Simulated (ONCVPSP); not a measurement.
**Actinium: generating and testing an ONCV potential**

Do these settings give a usable potential? It is generated, then checked for transferability, scattering, ghosts and hardness.

Program: ONCVPSP 4.0.1. Reference atom: PBE, scalar-relativistic, spherical and spin-unpolarised. All values are calculated.

### 1 The design

The settings as typed:

```
element                 : actinium (Ac, Z = 89)
type                    : optimised norm-conserving Vanderbilt (ONCV)
frozen core             : [Xe] 4f14
valence charge          : 21
reference configuration : 5d10 6s2 6p6 6d1 7s1.5 7p0.5
partial waves           : 6s+7s: rc 2.65 bohr, ncon 3, nbas 6, qcut 6 1/bohr, 3 projectors, debl 1 Ha; 6p+7p: rc 2.85 bohr, ncon 3, nbas 6, qcut 4.7 1/bohr, 2 projectors; 5d+6d: rc 1.45 bohr, ncon 3, nbas 8, qcut 9.1 1/bohr, 3 projectors, debl 1.4 Ha; f scattering state at 0.21 Ha: rc 2.90 bohr, ncon 4, nbas 7, qcut 4.3 1/bohr, 3 projectors, debl 1.4 Ha
local potential         : polynomial inside 1.15 bohr (lpopt 5, dvloc0 0 Ha)
core correction         : Teter function, fcfact 5.75, rcfact 1.5
```

The nodes and maxima of the atom's own shells, from an earlier all-electron run, set the scale for the radii.

All-electron outer shells of the reference configuration (PBE, scalar-relativistic, ld1.x):

```
shell  level (eV)  outermost node (bohr)  outermost maximum (bohr)
   5p     -175.81                   0.43                      0.75
   5d      -80.80                   0.45                      0.86
   6s      -41.26                   0.84                      1.45
   6p      -20.78                   0.95                      1.75
   7s       -4.34                   1.90                      3.71
   6d       -2.74                   1.17                      2.62
   7p       -1.49                   2.39                      5.20
   5f       -0.58                   0.47                      1.27
```

### 2 Generation

Input file Ac.dat:

```
# ATOM AND REFERENCE CONFIGURATION
# atsym  z   nc   nv     iexc    psfile
  Ac 89.00   12    6        4      upf
#
#   n    l    f
    1    0    2.00
    2    0    2.00
    2    1    6.00
    3    0    2.00
    3    1    6.00
    3    2   10.00
    4    0    2.00
    4    1    6.00
    4    2   10.00
    4    3   14.00
    5    0    2.00
    5    1    6.00
    5    2   10.00
    6    0    2.00
    6    1    6.00
    6    2    1.00
    7    0    1.50
    7    1    0.50
#
# PSEUDOPOTENTIAL AND OPTIMIZATION
# lmax
    3
#
#   l,   rc,      ep,       ncon, nbas, qcut
    0    2.65    0.00    3    6    6.00
    1    2.85    0.00    3    6    4.70
    2    1.45    0.00    3    8    9.10
    3    2.90    0.21    4    7    4.30
#
# LOCAL POTENTIAL
# lloc, lpopt,  rc(5),   dvloc0
    4    5    1.15    0.00
#
# VANDERBILT-KLEINMAN-BYLANDER PROJECTORs
# l, nproj, debl
    0    3    1.00
    1    2    1.90
    2    3    1.40
    3    3    1.40
#
# MODEL CORE CHARGE
# icmod, fcfact, rcfact
    3    5.75    1.50
#
# LOG DERIVATIVE ANALYSIS
# epsh1, epsh2, depsh
   -4.00    5.00    0.02
#
# OUTPUT GRID
# rlmax, drl
    6.00    0.01
#
# TEST CONFIGURATIONS
# ncnf
    4
# nvcnf
#   n    l    f
    6
    5    2   10.00
    6    0    2.00
    6    1    6.00
    6    2    1.00
    7    0    2.00
    7    1    0.00
#
    6
    5    2   10.00
    6    0    2.00
    6    1    6.00
    6    2    1.00
    7    0    1.00
    7    1    0.00
#
    6
    5    2   10.00
    6    0    2.00
    6    1    6.00
    6    2    1.00
    7    0    0.00
    7    1    0.00
#
    6
    5    2   10.00
    6    0    2.00
    6    1    6.00
    6    2    1.00
    7    0    0.00
    7    1    2.00
#
```

On the command line:

```
$ oncvpsp.x < Ac.dat > Ac.out
```

The output, Ac.out (without the consistency checks and plot data):

```text
ONCVPSP  (Optimized Norm-Conservinng Vanderbilt PSeudopotential)
scalar-relativistic version 4.0.1

#   n    l    f        energy (Ha)
    1    0    2.00    -3.9367847E+03
    2    0    2.00    -7.2677164E+02
    2    1    6.00    -6.0998791E+02
    3    0    2.00    -1.8125200E+02
    3    1    6.00    -1.4856343E+02
    3    2   10.00    -1.1883601E+02
    4    0    2.00    -4.5056308E+01
    4    1    6.00    -3.4370199E+01
    4    2   10.00    -2.3149353E+01
    4    3   14.00    -1.1077759E+01
    5    0    2.00    -9.6821151E+00
    5    1    6.00    -6.4609441E+00
    5    2   10.00    -2.9694876E+00
    6    0    2.00    -1.5162744E+00
    6    1    6.00    -7.6357924E-01
    6    2    1.00    -1.0067643E-01
    7    0    1.50    -1.5934324E-01
    7    1    0.50    -5.4896485E-02

Reference configufation results
  iterations    25
  all-electron total energy (Ha)   -2.57038252D+04

Begin loop to  construct optimized pseudo wave functions
and semi-local pseudopoentials for all angular momenta

   Wellstate for l =  0  n =  8
     eigenvalue =   0.8407
     asymptotic potential =   1.3407
     half-point radius =  4.8061

Calculating optimized projector #   1

 for l=   0

    Fraction of norm inside rc  0.965292
    Optimizing pswf for qcut=   6.00 a_B^-1,  ecut=  18.01 Ha
    Residual kinetic energy error=  8.05D-08 Ha

    Energy error per electron        Cutoff
         Ha          eV             Ha
         0.01000     0.27211        6.74
         0.00100     0.02721        9.06
         0.00010     0.00272       10.82
         0.00001     0.00027       12.28

Calculating optimized projector #   2

 for l=   0

    Fraction of norm inside rc  0.094756
    Optimizing pswf for qcut=   6.00 a_B^-1,  ecut=  18.01 Ha
    Residual kinetic energy error=  3.67D-09 Ha

    Energy error per electron        Cutoff
         Ha          eV             Ha
         0.01000     0.27211        5.77
         0.00100     0.02721        8.83
         0.00010     0.00272       11.21
         0.00001     0.00027       13.13

Calculating optimized projector #   3

 for l=   0

    Fraction of norm inside rc  0.206465
    Optimizing pswf for qcut=   6.00 a_B^-1,  ecut=  18.01 Ha
    Residual kinetic energy error=  2.59D-08 Ha

    Energy error per electron        Cutoff
         Ha          eV             Ha
         0.01000     0.27211        8.06
         0.00100     0.02721       10.70
         0.00010     0.00272       12.80
         0.00001     0.00027       14.60

Calculating optimized projector #   1

 for l=   1

    Fraction of norm inside rc  0.903690
    Optimizing pswf for qcut=   4.71 a_B^-1,  ecut=  11.07 Ha
    Residual kinetic energy error=  9.43D-07 Ha

    Energy error per electron        Cutoff
         Ha          eV             Ha
         0.01000     0.27211        2.86
         0.00100     0.02721        4.45
         0.00010     0.00272        7.93
         0.00001     0.00027        9.32

Calculating optimized projector #   2

 for l=   1

    Fraction of norm inside rc  0.037841
    Optimizing pswf for qcut=   4.71 a_B^-1,  ecut=  11.07 Ha
    Residual kinetic energy error=  2.42D-07 Ha

    Energy error per electron        Cutoff
         Ha          eV             Ha
         0.01000     0.27211        2.06
         0.00100     0.02721        3.21
         0.00010     0.00272        6.73
         0.00001     0.00027        8.78

   Wellstate for l =  2  n =  7
     eigenvalue =   1.2993
     asymptotic potential =   1.7993
     half-point radius =  3.6532

Calculating optimized projector #   1

 for l=   2

    Fraction of norm inside rc  0.919355
    Optimizing pswf for qcut=   9.11 a_B^-1,  ecut=  41.47 Ha
    Residual kinetic energy error=  1.72D-05 Ha

    Energy error per electron        Cutoff
         Ha          eV             Ha
         0.01000     0.27211       28.55
         0.00100     0.02721       33.98
         0.00010     0.00272       38.15
         0.00001     0.00027       49.32

Calculating optimized projector #   2

 for l=   2

    Fraction of norm inside rc  0.034530
    Optimizing pswf for qcut=   9.11 a_B^-1,  ecut=  41.47 Ha
    Residual kinetic energy error=  4.49D-06 Ha

    Energy error per electron        Cutoff
         Ha          eV             Ha
         0.01000     0.27211       22.84
         0.00100     0.02721       29.91
         0.00010     0.00272       35.60
         0.00001     0.00027       39.95

Calculating optimized projector #   3

 for l=   2

    Fraction of norm inside rc  0.061110
    Optimizing pswf for qcut=   9.11 a_B^-1,  ecut=  41.47 Ha
    Residual kinetic energy error=  1.41D-05 Ha

    Energy error per electron        Cutoff
         Ha          eV             Ha
         0.01000     0.27211       25.61
         0.00100     0.02721       32.60
         0.00010     0.00272       37.60
         0.00001     0.00027       43.18

WARNING wellstate: localized bound state found for n= 5 l= 3
WARNING this state with energy -0.02142180
WARNING will be used for the first projector

   Wellstate for l =  3  n =  7
     eigenvalue =   1.3786
     asymptotic potential =   1.8786
     half-point radius =  4.9710

   Wellstate for l =  3  n =  8
     eigenvalue =   2.7786
     asymptotic potential =   3.2786
     half-point radius =  4.6942

Calculating optimized projector #   1

 for l=   3

    Fraction of norm inside rc  0.810083
[... 123 lines left out ...]

Pseudoatom total energy -160.128775

Diagnostic tests using Vanderbilt-Kleinman-Bylander pseudopotentials
  1 or more projectors used as specified by nproj input data

   l    rcore       rmatch      e in        delta e   norm test  slope test

   0   2.6519778   2.7324976  -1.5162744  -0.0000000   1.0001262   1.0001190
   0   2.6519778   2.7324976  -0.1593432   0.0000013   1.0000255   1.0000164
   0   2.6519778   2.7324976   0.8406568   0.0000117   1.0001616   1.0001616

   1   2.8664452   2.9534767  -0.7635792   0.0000012   1.0000885   1.0000919
   1   2.8664452   2.9534767  -0.0548965   0.0000008   1.0000270   1.0000175

   2   1.4580480   1.5023175  -2.9694876  -0.0000042   1.0002574   1.0002793
   2   1.4580480   1.5023175  -0.1006764   0.0000352   1.0003559   1.0001562
   2   1.4580480   1.5023175   1.2993236   0.0006143   1.0005375   1.0005375

   3   2.9009457   2.9890247  -0.0214218  -0.0000008   1.0000704   1.0000615
   3   2.9009457   2.9890247   1.3785782   0.0000101   1.0001485   1.0001485
   3   2.9009457   2.9890247   2.7785782   0.0000108   1.0002142   1.0002142

 Testing for bound ghosts
   n   l    E NL Schr. Eq   E Basis Diag.   E Cutoff

       0                       -9.293259     27.16  WARNING - GHOST(-)
   1   0       -1.516274       -1.516243     27.16
   2   0       -0.159342       -0.149132     27.16

       1                       -2.955832     19.01  WARNING - GHOST(-)
   2   1       -0.763578       -0.763569     19.01
   3   1       -0.054896       -0.024830     19.01

   3   2       -2.969492       -2.969450    209.45
   4   2       -0.100641        0.027501    209.45

   4   3       -0.021423       -0.020527     46.22

 Testing for highly-localized positive-energy ghosts
       l    <radius>/rc     E Basis Diag.   E Cutoff

       2        0.602322       49.170695    209.45  WARNING - GHOST(+)

Test configuration 0

   n   l     f        eae           eps        diff
   1   0  2.0000-3936.78469859
   2   0  2.0000 -726.77164281
   2   1  6.0000 -609.98791171
   3   0  2.0000 -181.25200165
   3   1  6.0000 -148.56343289
   3   2 10.0000 -118.83600900
   4   0  2.0000  -45.05630800
   4   1  6.0000  -34.37019934
   4   2 10.0000  -23.14935276
   4   3 14.0000  -11.07775852
   5   0  2.0000   -9.68211505
   5   1  6.0000   -6.46094409
   5   2 10.0000   -2.96948762   -2.96949186   -4.24D-06
   6   0  2.0000   -1.51627439   -1.51627443   -3.54D-08
   6   1  6.0000   -0.76357924   -0.76357799    1.25D-06
   6   2  1.0000   -0.10067643   -0.10064124    3.52D-05
   7   0  1.5000   -0.15934324   -0.15934192    1.32D-06
   7   1  0.5000   -0.05489648   -0.05489569    7.98D-07

    Total energies and differences
      AE_ref= -2.57038252D+04  AE_tst= -2.57038252D+04  dif=  0.00D+00
      PS_ref= -1.60128775D+02  PS_tst= -1.60128775D+02  dif=  3.41D-13
      PSP excitation error= -3.41D-13

Test configuration 1

   n   l     f        eae           eps        diff
   1   0  2.0000-3936.75964276
   2   0  2.0000 -726.74668647
   2   1  6.0000 -609.96296862
   3   0  2.0000 -181.22699204
   3   1  6.0000 -148.53842503
   3   2 10.0000 -118.81100840
   4   0  2.0000  -45.03128508
   4   1  6.0000  -34.34518221
   4   2 10.0000  -23.12434158
   4   3 14.0000  -11.05274549
   5   0  2.0000   -9.65715540
   5   1  6.0000   -6.43603385
   5   2 10.0000   -2.94468589   -2.94458424    1.02D-04
   6   0  2.0000   -1.49158693   -1.49156516    2.18D-05
   6   1  6.0000   -0.73944880   -0.73951057   -6.18D-05
   6   2  1.0000   -0.08277037   -0.08274310    2.73D-05
   7   0  2.0000   -0.14497874   -0.14497313    5.61D-06

    Total energies and differences
      AE_ref= -2.57038252D+04  AE_tst= -2.57038766D+04  dif= -5.14D-02
      PS_ref= -1.60128775D+02  PS_tst= -1.60180226D+02  dif= -5.15D-02
      PSP excitation error=  3.87D-06

Test configuration 2

   n   l     f        eae           eps        diff
   1   0  2.0000-3936.97444227
   2   0  2.0000 -726.96091656
   2   1  6.0000 -610.17719622
   3   0  2.0000 -181.44124361
   3   1  6.0000 -148.75267554
   3   2 10.0000 -119.02522792
   4   0  2.0000  -45.24551349
   4   1  6.0000  -34.55939204
   4   2 10.0000  -23.33852785
   4   3 14.0000  -11.26693063
   5   0  2.0000   -9.87109469
   5   1  6.0000   -6.64983989
   5   2 10.0000   -3.15813610   -3.15828532   -1.49D-04
   6   0  2.0000   -1.70407783   -1.70428128   -2.03D-04
   6   1  6.0000   -0.95085297   -0.95091326   -6.03D-05
   6   2  1.0000   -0.27369279   -0.27362277    7.00D-05
   7   0  1.0000   -0.31870128   -0.31871124   -9.96D-06

    Total energies and differences
      AE_ref= -2.57038252D+04  AE_tst= -2.57036466D+04  dif=  1.79D-01
      PS_ref= -1.60128775D+02  PS_tst= -1.59950124D+02  dif=  1.79D-01
      PSP excitation error= -6.37D-05

Test configuration 3

   n   l     f        eae           eps        diff
   1   0  2.0000-3937.22573634
   2   0  2.0000 -727.21147405
   2   1  6.0000 -610.42774363
   3   0  2.0000 -181.69177052
   3   1  6.0000 -149.00319744
   3   2 10.0000 -119.27572272
   4   0  2.0000  -45.49592035
   4   1  6.0000  -34.80975974
   4   2 10.0000  -23.58885545
   4   3 14.0000  -11.51725124
   5   0  2.0000  -10.12084807
   5   1  6.0000   -6.89931924
   5   2 10.0000   -3.40697541   -3.40749888   -5.23D-04
   6   0  2.0000   -1.95050922   -1.95100396   -4.95D-04
   6   1  6.0000   -1.19388860   -1.19391854   -2.99D-05
   6   2  1.0000   -0.49092224   -0.49078991    1.32D-04

    Total energies and differences
      AE_ref= -2.57038252D+04  AE_tst= -2.57032332D+04  dif=  5.92D-01
      PS_ref= -1.60128775D+02  PS_tst= -1.59536567D+02  dif=  5.92D-01
      PSP excitation error= -1.97D-04

Test configuration 4

   n   l     f        eae           eps        diff
   1   0  2.0000-3936.85436001
   2   0  2.0000 -726.84102813
   2   1  6.0000 -610.05724867
   3   0  2.0000 -181.32156988
   3   1  6.0000 -148.63299458
   3   2 10.0000 -118.90555041
   4   0  2.0000  -45.12591747
   4   1  6.0000  -34.43978888
   4   2 10.0000  -23.21892311
   4   3 14.0000  -11.14733510
   5   0  2.0000   -9.75150482
   5   1  6.0000   -6.53016317
   5   2 10.0000   -3.03834499   -3.03871225   -3.67D-04
   6   0  2.0000   -1.58458003   -1.58464594   -6.59D-05
   6   1  6.0000   -0.82965696   -0.82944908    2.08D-04
   6   2  1.0000   -0.14790074   -0.14785381    4.69D-05
   7   1  2.0000   -0.08318981   -0.08318565    4.16D-06

    Total energies and differences
      AE_ref= -2.57038252D+04  AE_tst= -2.57036626D+04  dif=  1.63D-01
      PS_ref= -1.60128775D+02  PS_tst= -1.59966178D+02  dif=  1.63D-01
      PSP excitation error= -3.51D-05
```

It took 5.9 s on 1 thread of Intel Xeon 6975P-C, shared host.

The projector energies used in the f channel were -0.021, 1.379, 2.779 Ha; the program set a typed value aside.

All-electron and pseudo partial waves u(r) = r·R(r), from the program's wave files:

| r (bohr) | 5d AE | 5d PS |
| --- | --- | --- |
| 0.145 | 0.1617 | 0.0250 |
| 0.290 | -0.6456 | 0.1742 |
| 0.435 | -0.0952 | 0.4698 |
| 0.580 | 0.6623 | 0.8184 |
| 0.725 | 1.0858 | 1.0825 |
| 0.870 | 1.1857 | 1.1773 |
| 1.015 | 1.0956 | 1.1065 |
| 1.160 | 0.9268 | 0.9378 |
| 1.305 | 0.7440 | 0.7467 |
| 1.450 | 0.5777 | 0.5775 |
| 1.595 | 0.4384 | 0.4383 |
| 1.740 | 0.3273 | 0.3272 |
| 1.885 | 0.2413 | 0.2413 |
| 2.030 | 0.1763 | 0.1763 |
| 2.175 | 0.1279 | 0.1278 |
| 2.320 | 0.0922 | 0.0922 |
| 2.465 | 0.0662 | 0.0662 |
| 2.610 | 0.0474 | 0.0473 |
| 2.755 | 0.0338 | 0.0338 |
| 2.900 | 0.0240 | 0.0240 |
| 3.045 | 0.0171 | 0.0171 |
| 3.190 | 0.0121 | 0.0121 |
| 3.335 | 0.0086 | 0.0086 |
| 3.480 | 0.0061 | 0.0061 |
| 3.625 | 0.0043 | 0.0043 |
| 3.770 | 0.0030 | 0.0030 |

Densities times 4π (e/bohr³); a dash where the program caps the true core:

| r (bohr) | pseudo valence | true core | model core |
| --- | --- | --- | --- |
| 0.145 | 0.6423 | – | 122.8 |
| 0.435 | 12.65 | – | 86.83 |
| 0.725 | 24.18 | 40.5 | 42.32 |
| 1.015 | 14.36 | 7.207 | 13.36 |
| 1.305 | 5.82 | 0.969 | 2.368 |
| 1.595 | 2.852 | 0.1141 | 0.1537 |
| 1.885 | 1.604 | 0.0127 | 7.997e-05 |
| 2.175 | 0.908 | 0.001387 | 0.002037 |
| 2.465 | 0.5043 | 0.0001505 | 9.428e-06 |
| 2.755 | 0.2854 | 1.632e-05 | 0.0001201 |
| 3.045 | 0.1723 | 1.78e-06 | 5.237e-06 |
| 3.335 | 0.1129 | 2e-07 | 1.242e-05 |
| 3.625 | 0.07927 | 0 | 1.927e-06 |

### 3 Transferability, from the output's test configurations

Excitation and ionisation energies from 5d10 6s2 6p6 6d1 7s1.5 7p0.5, with the error of the potential.

```csv
valence configuration,charge,ΔE all-electron (eV),error AE − PS (meV)
5d10 6s2 6p6 6d1 7s2 7p0,0,-1.400,+0.1
5d10 6s2 6p6 6d1 7s1 7p0,+1,4.860,-1.7
5d10 6s2 6p6 6d1 7s0 7p0,+2,16.109,-5.4
5d10 6s2 6p6 6d1 7s0 7p2,0,4.424,-1.0
```

### 4 Logarithmic derivatives

Taken from the files of the generation run. The phase is arctan(r·R′/R) of the radial function R, unwrapped, with energies in Ha. A pole is an energy at which the radial function vanishes at the test radius. The pseudo phase is shifted by a multiple of π to meet the all-electron one at the reference energy. Levels narrower than the energy grid can be missing from the poles. The last column is the largest difference on the grid between −0.5 and +0.5 Ha.

```tsv
channel	radius (bohr)	reference (Ha)	poles AE	poles PS	window around the reference with phases within 0.05 rad (Ha)	largest difference near zero (rad)
s	2.68	-0.16	-1.38, 2.42	-1.38, 2.42	below 4.5	0.000
p	2.90	-0.05	-0.54, 2.71	-2.94, -0.54, 2.62	-2.9 to 3.5	0.000
d	1.48	-0.10	-2.22	-2.22	the whole range	0.000
f	2.94	-0.02	0.12, 2.26	0.12, 2.26	below 3.6	0.002
```

Phases (rad) along the scan:

| E (Ha) | f AE | f PS | d AE | d PS |
| --- | --- | --- | --- | --- |
| -3.98 | 1.436 | 1.436 | 0.372 | 0.372 |
| -3.50 | 1.427 | 1.426 | -0.704 | -0.704 |
| -3.02 | 1.414 | 1.414 | -1.278 | -1.278 |
| -2.54 | 1.398 | 1.398 | -1.491 | -1.491 |
| -2.06 | 1.377 | 1.376 | -1.602 | -1.602 |
| -1.58 | 1.345 | 1.345 | -1.678 | -1.678 |
| -1.10 | 1.292 | 1.291 | -1.740 | -1.740 |
| -0.62 | 1.168 | 1.167 | -1.799 | -1.799 |
| -0.14 | -0.118 | -0.120 | -1.864 | -1.864 |
| 0.34 | -1.846 | -1.847 | -1.944 | -1.944 |
| 0.82 | -3.034 | -3.038 | -2.053 | -2.053 |
| 1.30 | -4.383 | -4.383 | -2.217 | -2.217 |
| 1.78 | -4.610 | -4.610 | -2.491 | -2.491 |
| 2.26 | -4.712 | -4.712 | -2.948 | -2.947 |
| 2.74 | -4.801 | -4.801 | -3.510 | -3.509 |
| 3.22 | -4.953 | -4.954 | -3.927 | -3.927 |
| 3.70 | -5.939 | -6.073 | -4.171 | -4.171 |
| 4.18 | -7.538 | -7.584 | -4.317 | -4.317 |
| 4.66 | -7.721 | -7.752 | -4.411 | -4.411 |

### 5 Plane-wave cutoff and ghosts

From the same output: the cutoffs (Ha) at which the residual kinetic energy of the hardest occupied pseudo-wave falls to 1 and 0.1 mHa per electron are 34 Ha and 38 Ha.

The program's own ghost test: GHOST(-) flagged for s at -252.9 eV, p at -80.4 eV; GHOST(+) flagged for d at 1338.0 eV.

Cutoff (Ha) at which the first wave of each channel reaches a given error (Ha per electron):

| error | s | p | d | f |
| --- | --- | --- | --- | --- |
| 1.0e-02 | 6.7 | 2.9 | 28.5 | 9.4 |
| 3.2e-03 | 8.1 | 3.6 | 31.5 | 14.1 |
| 1.0e-03 | 9.1 | 4.4 | 34.0 | 21.6 |
| 3.2e-04 | 10.1 | 6.7 | 36.2 | 23.8 |
| 1.0e-04 | 10.8 | 7.9 | 38.1 | 27.0 |
| 3.2e-05 | 11.5 | 8.6 | 40.2 | 34.7 |
| 1.0e-05 | 12.3 | 9.3 | 49.3 | 75.2 |

### 6 What came out

| quantity | value |
| --- | --- |
| cutoffs for 1 and 0.1 mHa per electron, occupied waves | 34 Ha and 38 Ha |
| bound ghosts | s at -252.88 eV, p at -80.43 eV |
| GHOST(+) flags | d at 1338 eV |
| largest test error (AE − PS) | -5.4 meV, for 5d10 6s2 6p6 6d1 7s0 7p0 |
| largest phase difference near zero energy, channels read | 0.002 rad |
| rms error of d²Exc/dn², without and with the model core | 2.58 and 1.07 mHa |
| projector energies reset by the program | f: -0.021, 1.379, 2.779 Ha |

A bound ghost (s, p) makes it unfit for use: electrons can fall into a state that the atom doesn't have. Close by lies the frozen 5s level (-263.5 eV). The worst unpolarised test, 5d10 6s2 6p6 6d1 7s0 7p0, is off by 5.4 meV on 16.1 eV; by total energies transferability rates as good. Atomic tests can pass in spite of a ghost, since they solve only for the levels asked. It counts as of middling hardness, with 34 Ha needed at the looser tolerance. Near zero energy the phases of the channels with partial waves agree within 0.002 rad. The pseudo curves have a pole with no partner nearby in the atom's: p at -2.94 Ha. The program also flags highly localised states, GHOST(+) (d). All of this concerns the isolated atom, not yet a solid.
